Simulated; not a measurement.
**C2H4FSi: vertical energies of changing the electron count in Python**

Aim: vertical energies of changing the electron count, for C2H4FSi, run from a script.

Program: the Python package of the program. Level of theory: PBE0/def2-SVPD. These are calculated values, not measurements.

## 1. The structure

Bond lengths: C1–C2 1.289 Å, C2–Si3 1.798 Å, Si3–F4 1.528 Å, C1–H5 1.084 Å, C2–H6 1.078 Å, Si3–H7 1.496 Å, Si3–H8 1.539 Å. Angles: C1–C2–Si3 119.4°, C1–C2–H6 123.3°, Si3–C2–H6 117.3°, C2–C1–H5 173.2°, C2–Si3–F4 110.9°, C2–Si3–H7 112.2°, C2–Si3–H8 110.3°, F4–Si3–H7 109.6°, F4–Si3–H8 108.1°, H7–Si3–H8 105.5°.

No structure file is read: the coordinates are typed or built in the script.

## 2. The code

ip_c2h4fsi.py

```python
# -*- coding: utf-8 -*-
"""Vertical ionisation energy and electron affinity of C2H4FSi."""

import dft as az

BASIS = "def2-SVPD"
FUNCTIONAL = "PBE0"


def single_point(molecule, charge=0, unpaired=0):
    calc = (
        molecule.calculation()
        .basis(gaussian=BASIS)
        .functional(FUNCTIONAL)
    )
    if charge:
        calc = calc.charge(charge)
    if unpaired:
        calc = calc.spin("collinear", total=unpaired)
    return calc.run().report["free_energy_ev"]

GEOMETRY = """
C     0.09130    1.65450   -0.13880
C    -0.60130    0.58240    0.03960
Si    0.22410   -1.01470    0.02380
F    -0.76730   -2.14450    0.29880
H     0.56310    2.61240   -0.32440
H    -1.66650    0.58700    0.20740
H     0.93190   -1.27200   -1.26920
H     1.31680   -1.06220    1.10700
"""


def main():
    molecule = az.Crystal.molecule()
    for line in GEOMETRY.strip().splitlines():
        symbol, *xyz = line.split()
        molecule = molecule.atom(symbol, [float(v) for v in xyz])

    # total-energy differences at one geometry
    parent = single_point(molecule, 0, 1)
    cation = single_point(molecule, 1, 0)
    print(f"E(N)   = {parent:.5f} eV")
    print(f"E(N-1) = {cation:.5f} eV  (0 unpaired)")
    print(f"vertical ionisation energy {cation - parent:.3f} eV")
    anion = single_point(molecule, -1, 0)
    print(f"E(N+1) = {anion:.5f} eV  (0 unpaired)")
    print(f"vertical electron affinity {parent - anion:.3f} eV" + ("" if anion < parent else " (unbound in this basis)"))
    print(f"fundamental gap IP - EA = {cation + anion - 2 * parent:.3f} eV")


if __name__ == "__main__":
    main()
```

## 3. Running it

Command:

```
$ python ip_c2h4fsi.py
```

Output:

```text
E(N)   = -12717.29918 eV
E(N-1) = -12708.85827 eV  (0 unpaired)
vertical ionisation energy 8.441 eV
E(N+1) = -12717.26499 eV  (0 unpaired)
vertical electron affinity -0.034 eV (unbound in this basis)
fundamental gap IP - EA = 8.475 eV
```

It took 14 s on 1 thread of Arm Neoverse V1, shared host; peak memory 0.33 GiB.

## 4. What each run gave

The 3 runs, in the order started:

```
run              system  unpaired or total moment  energy (eV)  <S²>  SCF cycles  CPU time (s)
  1             C2H4FSi                         1  -12717.2992  0.76          21           6.6
  2  C2H4FSi, charge +1                   not set  -12708.8583  0.00          18           3.4
  3  C2H4FSi, charge -1                   not set  -12717.2650  0.00          18           3.4
```

Totals carry meaning only in balanced differences at one level of theory.

## 5. Outcome

| quantity | value |
| --- | --- |
| vertical ionisation energy | 8.441 eV |
| vertical electron affinity | -0.034 eV |
| runs compared | 3 |

The ionisation energy is a difference of two total energies at the neutral geometry. The added electron isn't bound in this basis, so the negative affinity reflects the basis as much as the molecule. At this unrelaxed geometry removing an electron costs 8.44 eV and an added one is unbound in this basis (by 0.03 eV). Caveats:
- The geometry is a force-field or estimated start, not a minimum of this method, and the basis set is short of its limit. All parts are taken at fixed geometry, without zero-point energy. At an unrelaxed start these energies can be a whole eV from those at the minimum, and a small affinity can change sign.
- The species is open-shell (spin multiplicity 2).
- Only the spin states typed were run; another state of an ion can lie lower, by up to an eV or two.
- A negative electron affinity means that the anion is unbound here; its size hangs on the basis and tends to about zero as the basis grows, and so does its part in any gap built on it.
